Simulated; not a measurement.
# InBi3B2: the cost of one run

Program: an electronic-structure code. Level of theory: DFT PBEsol, scalar-relativistic, plane waves, PAW. These are calculated values, not measurements.

1 further run of the same task is left out (set aside as unsound or not needed). Runs told in other sessions of the task aren't counted.

### Step 1. Starting point

Symmetry: Cmc2_1, No. 36, orthorhombic system. Conventional cell: a = 9.757 Å, b = 5.611 Å, c = 5.207 Å, α = 90.00°, β = 90.00°, γ = 90.00°. Al (site symmetry 1) is surrounded by 4 N at 1.89 to 1.90 Å. Around In (site symmetry m) lie 4 N at 2.16 to 2.18 Å. Around N (site symmetry 1) lie 3 Al at 1.89 to 1.90 Å and 1 In at 2.16 Å. Around N (site symmetry m) lie 2 Al at 1.89 Å and 2 In at 2.16 to 2.18 Å.

Coordinates:

```
CELL_PARAMETERS angstrom
4.87859 -2.80547 0.00000
4.87859 2.80547 0.00000
0.00000 0.00000 5.20737
ATOMIC_POSITIONS crystal
Al 0.00796 0.33500 0.99166
Al 0.66500 0.99204 0.99166
Al 0.99204 0.66500 0.49166
Al 0.33500 0.00796 0.49166
In 0.32216 0.67784 0.98716
In 0.67784 0.32216 0.48716
N 0.03539 0.33340 0.35624
N 0.66660 0.96461 0.35624
N 0.96461 0.66660 0.85624
N 0.33340 0.03539 0.85624
N 0.29999 0.70001 0.40504
N 0.70001 0.29999 0.90504
```

It goes back to an entry of the Materials Project, which need not be the stable form.

This cell was relaxed beforehand with the same method: volume 11.88 Å³/atom, gap on the mesh 2.25 eV.

### Step 2. The substitution Al → B, N → Bi

InBi3B2 starts from the relaxed positions of Al2InN3, with all lengths scaled by 1.165, a guess from tabulated radii.

### Step 3. Quick check of gap, pressure and forces (InBi3B2)

input.yaml

```yaml
crystal:
  lattice:
    - [5.6829343691, -3.2680154634, 0.0]
    - [5.6829343691, 3.2680154634, 0.0]
    - [0.0, 0.0, 6.0659234788]
  atoms:
    - { symbol: B, position: [0.0079566442, 0.3350048699, 0.9916587928] }
    - { symbol: B, position: [0.6649951301, 0.9920433558, 0.9916587928] }
    - { symbol: B, position: [0.9920433558, 0.6649951301, 0.4916587928] }
    - { symbol: B, position: [0.3350048699, 0.0079566442, 0.4916587928] }
    - { symbol: In, position: [0.3221647647, 0.6778352353, 0.9871632744] }
    - { symbol: In, position: [0.6778352353, 0.3221647647, 0.4871632744] }
    - { symbol: Bi, position: [0.0353888591, 0.3333966182, 0.3562396737] }
    - { symbol: Bi, position: [0.6666033818, 0.9646111409, 0.3562396737] }
    - { symbol: Bi, position: [0.9646111409, 0.6666033818, 0.8562396737] }
    - { symbol: Bi, position: [0.3333966182, 0.0353888591, 0.8562396737] }
    - { symbol: Bi, position: [0.2999935029, 0.7000064971, 0.4050397627] }
    - { symbol: Bi, position: [0.7000064971, 0.2999935029, 0.9050397627] }
basis:
  ecutwfc: 420
kpoints:
  mp_grid: { grid: [4, 4, 4] }
hamiltonian:
  xc: pbesol
scf:
  occupations: { method: gaussian, width: 0.1 }
output:
  forces: true
  stress: true
  eigenvalues: true
```

On the command line:

```bash
$ dft run input.yaml --threads 2 --pin off --max-ram 5120MiB --backend cpu --events-out ev --progress --plain --runs-dir out
```

What time and memory should one allow on 2 threads of Arm Neoverse V1, shared host?

About 18 s, with a peak of 0.65 GiB.
